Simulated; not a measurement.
**As2S: one candidate of a structure search**

The task: take a trial cell of As2S to zero force and stress.

Program: an electronic-structure code. Level of theory: DFT PBE, scalar-relativistic, plane waves, PAW. These are calculated values, not measurements.

1 further run of the same task is left out (for a known fault of the program).

## Step 1: The starting structure

It takes space group P6/mmm (No. 191, hexagonal). The conventional cell has a = 4.119 Å, b = 4.119 Å, c = 4.458 Å, α = 90.00°, β = 90.00°, γ = 120.00°. As (site symmetry -6m2) has 3 As at 2.38 Å as nearest neighbours. S (site symmetry 6/mmm) has 12 As at 3.26 Å as nearest neighbours.

Coordinates:

```
CELL_PARAMETERS angstrom
4.11867 0.00000 0.00000
-2.05934 3.56688 0.00000
0.00000 0.00000 4.45825
ATOMIC_POSITIONS crystal
As 0.33333 0.66667 0.50000
As 0.66667 0.33333 0.50000
S 0.00000 0.00000 0.00000
```

The cell is invented: species swapped into a database cell of TmSi2 (P6/mmm, No. 191), with S on the Tm sites and As on the Si sites. Its size is a rough estimate.

## Step 2: A first look at the guess

Contents of input.yaml:

```yaml
crystal:
  lattice:
    - [4.11867357, 0.0, 0.0]
    - [-2.05933679, 3.56687594, 0.0]
    - [0.0, 0.0, 4.4582452]
  atoms:
    - { symbol: As, position: [0.33333333, 0.66666667, 0.5] }
    - { symbol: As, position: [0.66666667, 0.33333333, 0.5] }
    - { symbol: S, position: [0.0, 0.0, 0.0] }
basis:
  ecutwfc: 420
kpoints:
  mp_grid: { grid: [6, 6, 4] }
hamiltonian:
  xc: pbe
scf:
  occupations: { method: gaussian, width: 0.1 }
  lower_state_search: "off"
output:
  forces: true
  stress: true
  eigenvalues: true
```

Run with:

```bash
$ dft run input.yaml --threads 1 --pin off --max-ram 2560MiB --backend cpu --events-out ev --progress --plain --runs-dir out
```

The program printed, cut to the lines that bear on the results:

```text
[...]
SCF converged after 7 iterations
Free energy (F): -10611.962160 eV
[...]
E sigma→0 (E₀):  -10611.953833 eV
Entropy (-TS):   -0.016655 eV (-5.552 meV/atom)
Fermi energy:    8.426206 eV
[...]
--- Forces (eV/Å), atoms counted from 1 ---
  atom   1  As     0.00000000     0.00000000    -0.00000000
  atom   2  As     0.00000000    -0.00000000     0.00000000
  atom   3  S      0.00000000    -0.00000000     0.00000000
[...]
--- Stress (GPa, compression-positive) ---
       11.493328       0.000000       0.000000
        0.000000      11.493328       0.000000
        0.000000       0.000000      -8.686845
  P = ⅓ Tr σ = 4.7666 GPa (47.666 kbar)
--- Band table (eV; the first three rows and the last of 21) ---
  k-point 0: bands = ["-28.2079", "-28.1991", "-28.1991", "-28.1673", "-28.1673", "-28.1042", "-28.1042", "-28.0983", "-28.0983", "-28.0798", "-6.7236", "-2.6454", "2.8060", "3.5528", "4.3749", "4.3749", "6.6322", "6.6322", "9.4999", "11.2002", "11.2002", "11.7846"]
[...]
```

It took 0.58 s on 1 thread of AMD EPYC 9R45 (Zen 5), shared host; peak memory 0.38 GiB.

From the probe: pressure 4.8 GPa, largest force 0.00 eV/Å, gap on this mesh none (metal). A cheap, loose relaxation comes first.

(Part 1 of 3 ends here.)
